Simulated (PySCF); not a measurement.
# SnH3 (SMILES [SnH3]): levels of theory compared

Wanted: a comparison of 3 runs (UM06-2X/ccECP-cc-pVDZ, UM06-2X/ccECP-aug-cc-pVDZ, UM06-2X/ccECP-cc-pVTZ) of SnH3. Input form: a Python script.

The calculation is run with PySCF 2.14.0.

**1. The system as given**

The species is SnH3 (4 atoms), meant as a doublet with charge 0. As SMILES, `[SnH3]`. The coordinates come from a PBE0-D4/def2-TZVP relaxation.

Bond lengths: Sn1–H2 1.715 Å, Sn1–H3 1.715 Å, Sn1–H4 1.715 Å. Angles: H2–Sn1–H3 109.6°, H2–Sn1–H4 109.6°, H3–Sn1–H4 109.6°.

**2. A single-point energy at UM06-2X/ccECP-cc-pVDZ (core potential) (run 1)**

The input, calc.py:

```python
from pyscf import gto, dft

mol = gto.M(
    atom='Sn 0.280200 -0.211600 -0.271700; H 1.055200 0.011000 1.241700; H -1.125000 -1.172200 -0.064000; H -0.154900 1.312500 -0.926300',
    basis='ccecp-cc-pvdz',
    spin=1,
    max_memory=1860,
    charge=0,
    verbose=3,
    ecp={'Sn': 'ccecp', 'H': 'ccecp'},
)

myscf = dft.UKS(mol)
myscf.xc = 'm06-2x'
myscf.grids.level = 4
myscf.conv_tol = 1e-10
myscf.kernel()
if not myscf.converged:
    myscf = myscf.newton().run(myscf.mo_coeff, myscf.mo_occ)

e_tot = myscf.e_tot
print('Final energy', e_tot)
```

Launch:

```
$ OMP_NUM_THREADS=1 python calc.py
```

The program printed:

```text
converged SCF energy = -5.11530587158509  <S^2> = 0.7508282  2S+1 = 2.000828
Final energy -5.115305871585092
```

It took 3.9 s on 1 thread of Arm Neoverse V1, shared host; peak memory 0.22 GiB.

**3. A single-point energy at UM06-2X/ccECP-aug-cc-pVDZ (core potential) (run 2)**

The input, run.py:

```python
# [SnH3]
from pyscf import gto, dft

molecule = gto.M(
    atom='''
Sn   0.280200  -0.211600  -0.271700
H    1.055200   0.011000   1.241700
H   -1.125000  -1.172200  -0.064000
H   -0.154900   1.312500  -0.926300
''',
    verbose=4,
    ecp={'Sn': 'ccecp', 'H': 'ccecp'},
    max_memory=1860,
    spin=1,
    basis='ccecp-aug-cc-pvdz',
)

mf = dft.UKS(molecule, xc='m06-2x')
mf.grids.level = 4
mf.conv_tol = 1e-10
mf.kernel()
if not mf.converged:
    mf = mf.newton().run(mf.mo_coeff, mf.mo_occ)

e_tot = mf.e_tot
print('Final energy', e_tot)
```

Launch:

```
$ OMP_NUM_THREADS=1 python run.py
```

The program printed:

```text
PySCF version 2.14.0

[... 54 lines left out ...]
WARN: HOMO -0.171235230576104 >= LUMO -0.171235230576103
[... 34 lines left out ...]
converged SCF energy = -5.1210684345146  <S^2> = 0.75103999  2S+1 = 2.0010397
Final energy -5.121068434514604
```

Run time: 7.2 s. Hardware: 1 thread of Arm Neoverse V1, shared host; peak memory 0.29 GiB.

**4. The energy at UM06-2X/ccECP-cc-pVTZ (core potential) (run 3)**

The input, calc.py:

```python
# [SnH3]
from pyscf import gto, dft

molecule = gto.Mole()
molecule.atom = '''
Sn       0.280200      -0.211600      -0.271700
H        1.055200       0.011000       1.241700
H       -1.125000      -1.172200      -0.064000
H       -0.154900       1.312500      -0.926300
'''
molecule.verbose = 4
molecule.spin = 1
molecule.max_memory = 1860
molecule.basis = 'ccecp-cc-pvtz'
molecule.charge = 0
molecule.ecp = 'ccecp'
molecule.build()

mf = dft.UKS(molecule, xc='m06-2x')
mf.grids.level = 4
mf.conv_tol = 1e-10
mf.kernel()
if not mf.converged:
    mf = mf.newton().run(mf.mo_coeff, mf.mo_occ)

etot = mf.e_tot
print(f'total energy: {etot:.8f} hartree')
```

Launch:

```
$ OMP_NUM_THREADS=1 python calc.py
```

The program printed:

```text
PySCF version 2.14.0

[... 54 lines left out ...]
WARN: HOMO -0.171209014023684 >= LUMO -0.171209014023683
[... 38 lines left out ...]
converged SCF energy = -5.12298454461258  <S^2> = 0.75103897  2S+1 = 2.0010387
total energy: -5.12298454 hartree
```

Run time: 13 s. Hardware: 1 thread of Arm Neoverse V1, shared host; peak memory 0.37 GiB.

**5. All runs side by side**

```
run                                       level  energy (Eh)  dipole moment (D)  HOMO energy (eV)  LUMO energy (eV)  wall time
  1      UM06-2X/ccECP-cc-pVDZ (core potential)    -5.115306               0.03             -6.59             -2.80      3.9 s
  2  UM06-2X/ccECP-aug-cc-pVDZ (core potential)    -5.121068               0.37             -6.78             -2.96      7.2 s
  3      UM06-2X/ccECP-cc-pVTZ (core potential)    -5.122985               0.44             -6.80             -3.12       13 s
```

**6. Results**

```
                                 quantity        value
                      run 3: total energy  -5.12298 Eh
                     run 3: dipole moment       0.44 D
run 3: HOMO energy (highest over α and β)     -6.80 eV
 run 3: LUMO energy (lowest over α and β)     -3.12 eV
                              run 3: ⟨S²⟩        0.751
```

In words: The dipole moment (its size) runs from 0.03 D (UM06-2X/ccECP-cc-pVDZ) to 0.44 D (UM06-2X/ccECP-cc-pVTZ). All runs together took 24 s, the longest 13 s.
